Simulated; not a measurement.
Debugging a table of relaxed lattice constants and trends of a series on the CsCl structure: GdBe, GdMg, CaGd, BaGd (the DFT code, driven from Python).

The script, `run_series.py`:
```python
'''Element substitution on the CsCl prototype.'''

import warnings

import dft as az
import matplotlib.pyplot as plt
import numpy as np
import pandas as pd


def cscl(a_site, b_site, a):
    return (
        az.Lattice.cubic(a)
        .space_group(221)
        .atom(a_site, (0, 0, 0))
        .atom(b_site, (0.5, 0.5, 0.5))
    )


def run_phase(name, crystal):
    calc = (
        crystal
        .basis(41 * az.Ry)
        .functional('LDA')
        .kpoints(spacing=0.3)
        .occupations('cold', width=0.05)
        .spin('collinear')
        .stress()
        .band_table()
    )
    calc = calc.relax(force_tolerance=0.03, max_steps=30, cell=True)
    return calc.run()


def volume_per_atom(outcome):
    return abs(np.linalg.det(outcome.lattice.cell_ang)) / len(outcome.lattice.sites)

# rough a for each member; the cell is relaxed
warnings.simplefilter('ignore', az.DeckWarning)

phases = {}
phases['GdBe'] = cscl('Gd', 'Be', 3.31).moments(Gd=7.0)
phases['GdMg'] = cscl('Gd', 'Mg', 3.82).moments(Gd=7.0)
phases['CaGd'] = cscl('Gd', 'Ca', 4.22).moments(Gd=7.0)
phases['BaGd'] = cscl('Gd', 'Ba', 4.66).moments(Gd=7.0)

done = {}
for name, crystal in phases.items():
    try:
        done[name] = run_phase(name, crystal)
    except az.NonConvergedError as error:
        print(name, 'did not converge:', str(error)[:120])

rows = [(name, float(np.linalg.norm(o.lattice.cell_ang[0])), volume_per_atom(o), abs(o.report['magnetization_mub'])) for name, o in done.items()]
print(pd.DataFrame(rows, columns=['compound', 'a (A)', 'V (A^3/atom)', 'M (muB/cell)']).round(4).to_string(index=False))
plt.figure(figsize=(4.5, 3))
plt.bar([row[0] for row in rows], [row[1] for row in rows])
plt.ylabel('a (A)')
plt.tight_layout()
plt.savefig('series.png', dpi=100)
```

Running `python run_series.py` prints:
```text
Traceback (most recent call last):
  File "run_series.py", line 50, in <module>
    done[name] = run_phase(name, crystal)
                 ~~~~~~~~~^^^^^^^^^^^^^^^
  File "run_series.py", line 23, in run_phase
    .basis(41 * az.Ry)
     ^^^^^
AttributeError: 'Crystal' object has no attribute 'basis'
```

Find the fault and give the corrected script.

The fault: settings are called on the crystal, without .calculation(). The change:

```diff
--- before
+++ after
@@ -21,3 +21,3 @@
     calc = (
-        crystal
+        crystal.calculation()
         .basis(41 * az.Ry)
```

The mended script runs so:

`python run_series.py` gives:
```text
compound  a (A)  V (A^3/atom)  M (muB/cell)
    GdBe 3.3462       18.7334        7.3644
    GdMg 3.7234       25.8091        7.6410
    CaGd 4.0164       32.3950        7.4188
    BaGd 4.2670       38.8457        7.4872
```

Notes:
- Open f shells: without a Hubbard U, without spin-orbit coupling; the state reached hangs on the start and needn't be the lowest.
- For the metals among these phases the mesh is modest: differences between phases can be off by up to 40 meV an atom.
- The cells are built on a prototype by substitution; a member may or may not take this structure in nature.
- The whole script took 93 s on 1 thread of Arm Neoverse V1, with other jobs on the host, peak memory 0.58 GiB.

(Lines on the test bed's own set-up are left out of the output.)
